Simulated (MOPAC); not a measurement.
# PM6 run of [C5CrO5]− (SMILES [O+]#[C-]->[Cr-](<-[C-]#[O+])(<-[C-]#[O+])(<-[C-]#[O+])<-[C-]#[O+])

Aim: the electrostatic solvation energy at fixed shape (COSMO, benzene) of [C5CrO5]− at PM6, from 2 runs. 

Program for the calculation: MOPAC 23.2.5.

6 further runs of the same task are left out: 6 set aside as unsound or not needed.

## Step 1: Starting point

[C5CrO5]− has 11 atoms, charge -1, and is taken as a doublet. As SMILES, `[O+]#[C-]->[Cr-](<-[C-]#[O+])(<-[C-]#[O+])(<-[C-]#[O+])<-[C-]#[O+]`. Geometry: a GFN2-xTB relaxation, a rough one for these elements and not checked as a minimum.

Bond lengths: Cr1–C2 1.864 Å, C2–O3 1.173 Å, Cr1–C4 1.855 Å, C4–O5 1.173 Å, Cr1–C6 1.856 Å, C6–O7 1.173 Å, Cr1–C8 1.857 Å, C8–O9 1.173 Å, Cr1–C10 1.855 Å, C10–O11 1.173 Å. Some angles: Cr1–C2–O3 178.8°, C2–Cr1–C4 99.8°, C2–Cr1–C6 101.2°, C2–Cr1–C8 101.0°, C2–Cr1–C10 99.5°, C4–Cr1–C6 87.1°, C4–Cr1–C8 159.2°, C4–Cr1–C10 88.5°, C6–Cr1–C8 88.6°, C6–Cr1–C10 159.3°.

## Step 2: Energy and gradient at PM6

run.mop reads:

```
PM6 DISP 1SCF BONDS DOUBLET GRADIENTS CHARGE=-1 AUX(PRECISION=6) THREADS=1
C5CrO5 charge -1
[O+]#[C-]->[Cr-](<-[C-]#[O+])(<-[C-]#[O+])(<-[C-]#[O+])<-[C-]#[O+]
Cr    -0.011910 +1     0.002760 +1    -0.090450 +1
C     -0.005020 +1    -0.023370 +1     1.773480 +1
O      0.012900 +1    -0.059690 +1     2.945510 +1
C      1.814360 +1     0.022940 +1    -0.412280 +1
O      2.948840 +1     0.051280 +1    -0.710740 +1
C      0.004090 +1     1.828430 +1    -0.424660 +1
O      0.029790 +1     2.959430 +1    -0.736070 +1
C     -1.835830 +1    -0.000010 +1    -0.438440 +1
O     -2.965190 +1    -0.003840 +1    -0.756300 +1
C     -0.002430 +1    -1.822250 +1    -0.423790 +1
O      0.010390 +1    -2.955670 +1    -0.726270 +1
```

Command:

```console
$ mopac run.mop
```

run.out:

```text
MOPAC v23.2.5
PM6 CALCULATION RESULTS
[...]
           Empirical Formula: C5 O5 Cr  =    11 atoms
      MOLECULAR POINT GROUP   :   Cs
[...]
     SCF FIELD WAS ACHIEVED
[...]
                              SUM =       -184.73525 KCAL/MOL = FINAL HEAT OF FORMATION
          TOTAL ENERGY            =      -2259.46534 EV
          ELECTRONIC ENERGY       =      -8448.45711 EV
          CORE-CORE REPULSION     =       6188.99177 EV
          COSMO AREA              =        179.80 SQUARE ANGSTROMS
          COSMO VOLUME            =        174.67 CUBIC ANGSTROMS
          GRADIENT NORM           =         89.19426          =       26.89308 PER ATOM
          IONIZATION POTENTIAL    =          2.127169 EV
          ALPHA SOMO LUMO (EV)    =         -2.127  4.613
          BETA  SOMO LUMO (EV)    =         -4.183  4.114
          NO. OF ALPHA ELECTRONS  =         29
          NO. OF BETA  ELECTRONS  =         28
          MOLECULAR WEIGHT        =        192.0480         POINT GROUP:  Cs
[...]
                             CARTESIAN COORDINATES
   1   Cr       -0.011910000     0.002760000    -0.090450000
   2    C       -0.005020000    -0.023370000     1.773480000
   3    O        0.012900000    -0.059690000     2.945510000
   4    C        1.814360000     0.022940000    -0.412280000
   5    O        2.948840000     0.051280000    -0.710740000
   6    C        0.004090000     1.828430000    -0.424660000
   7    O        0.029790000     2.959430000    -0.736070000
   8    C       -1.835830000    -0.000010000    -0.438440000
   9    O       -2.965190000    -0.003840000    -0.756300000
  10    C       -0.002430000    -1.822250000    -0.423790000
  11    O        0.010390000    -2.955670000    -0.726270000
           Empirical Formula: C5 O5 Cr  =    11 atoms
[...]
              NET ATOMIC CHARGES AND DIPOLE CONTRIBUTIONS
  ATOM NO.   TYPE          CHARGE      No. of ELECS.   s-Pop       p-Pop       d-Pop
    1         Cr          -1.026940        7.0269     0.54493     0.69673     5.78527
    2          C           0.652742        3.3473     1.48486     1.86240
    3          O          -0.590543        6.5905     1.81733     4.77321
    4          C           0.549756        3.4502     1.46139     1.98885
    5          O          -0.559467        6.5595     1.81737     4.74210
    6          C           0.549204        3.4508     1.46330     1.98750
    7          O          -0.559261        6.5593     1.81734     4.74192
    8          C           0.551489        3.4485     1.46428     1.98423
    9          O          -0.559802        6.5598     1.81727     4.74253
   10          C           0.552635        3.4474     1.46243     1.98493
   11          O          -0.559811        6.5598     1.81721     4.74260
 DIPOLE           X         Y         Z       TOTAL
 POINT-CHG.    -0.129     0.001     0.941     0.950
 HYBRID         0.070     0.002    -1.376     1.378
 SUM           -0.059     0.003    -0.435     0.439
[...]
                    (S**2)  =    0.777975
[...]
 * JOB ENDED NORMALLY *
[...]
```

Run time: 0.08 s. Hardware: 1 thread of Arm Neoverse N1, shared host.

## Step 3: Energy and gradient at PM6 (COSMO benzene)

run.py reads:

```python
from ase.calculators.mopac import MOPAC
from ase import Atoms

mol = Atoms(
    ['Cr', 'C', 'O', 'C', 'O', 'C', 'O', 'C', 'O', 'C', 'O'],
    positions=[
        [-0.011910, 0.002760, -0.090450],
        [-0.005020, -0.023370, 1.773480],
        [0.012900, -0.059690, 2.945510],
        [1.814360, 0.022940, -0.412280],
        [2.948840, 0.051280, -0.710740],
        [0.004090, 1.828430, -0.424660],
        [0.029790, 2.959430, -0.736070],
        [-1.835830, -0.000010, -0.438440],
        [-2.965190, -0.003840, -0.756300],
        [-0.002430, -1.822250, -0.423790],
        [0.010390, -2.955670, -0.726270],
    ],
)
calc = MOPAC(label="job", method="PM6", task="1SCF GRADIENTS BONDS EPS=2.27 THREADS=1 AUX(PRECISION=6) UHF DOUBLET", charge=-1)
mol.calc = calc
e = mol.get_potential_energy()
print("energy / eV: %.6f" % e)
print("dipole (e A):", mol.get_dipole_moment().round(4))
```

Command:

```console
$ export ASE_MOPAC_COMMAND="mopac PREFIX.mop > /dev/null 2>&1"
$ python run.py
```

Output:

```text
energy / eV: -9.011045
dipole (e A): [-0.016  -0.001  -0.0972]
```

The calculator wrote job.mop:

```
PM6 1SCF GRADIENTS BONDS EPS=2.27 THREADS=1 AUX(PRECISION=6) UHF DOUBLET DISP RELSCF=0.0001 CHARGE=-1 
Title: ASE calculation

 Cr -0.01191 1 0.00276 1 -0.09045 1
 C  -0.00502 1 -0.02337 1 1.77348 1
 O  0.0129 1 -0.05969 1 2.94551 1
 C  1.81436 1 0.02294 1 -0.41228 1
 O  2.94884 1 0.05128 1 -0.71074 1
 C  0.00409 1 1.82843 1 -0.42466 1
 O  0.02979 1 2.95943 1 -0.73607 1
 C  -1.83583 1 -1e-05 1 -0.43844 1
 O  -2.96519 1 -0.00384 1 -0.7563 1
 C  -0.00243 1 -1.82225 1 -0.42379 1
 O  0.01039 1 -2.95567 1 -0.72627 1
```

Run time: 0.39 s. Hardware: 1 thread of Arm Neoverse N1, shared host.

## Step 4: Outcome

At PM6:

| quantity | value |
| --- | --- |
| gas phase: total energy | -83.03382 Eh |
| gas phase: HOMO energy (over α and β) | -2.13 eV |
| gas phase: LUMO energy (over α and β) | 4.11 eV |
| gas phase: heat of formation at this unrelaxed shape | -184.7 kcal/mol |
| gas phase: ⟨S²⟩ | 0.778 |
| gas phase: largest force on an atom | 2.619 eV/Å |
| COSMO, benzene: total energy | -83.07058 Eh |
| COSMO, benzene: HOMO energy (over α and β) | -3.83 eV |
| COSMO, benzene: heat of formation at this unrelaxed shape | -207.8 kcal/mol |
| COSMO, benzene: ⟨S²⟩ | 0.774 |
| COSMO, benzene: largest force on an atom | 2.781 eV/Å |
| energy change from gas to solvent at fixed shape | -1.000 eV |

**Reading.** The solvent model (COSMO, benzene) lowers the energy by 1.00 eV (−97 kJ/mol) at the same shape. It holds the electrostatic part alone, without cavity or dispersion terms. The largest force (COSMO, benzene) is 2.78 eV/Å: the shape isn't a stationary point for this species at this level. The largest force (gas phase) is 2.62 eV/Å: the shape isn't a stationary point for this species at this level.
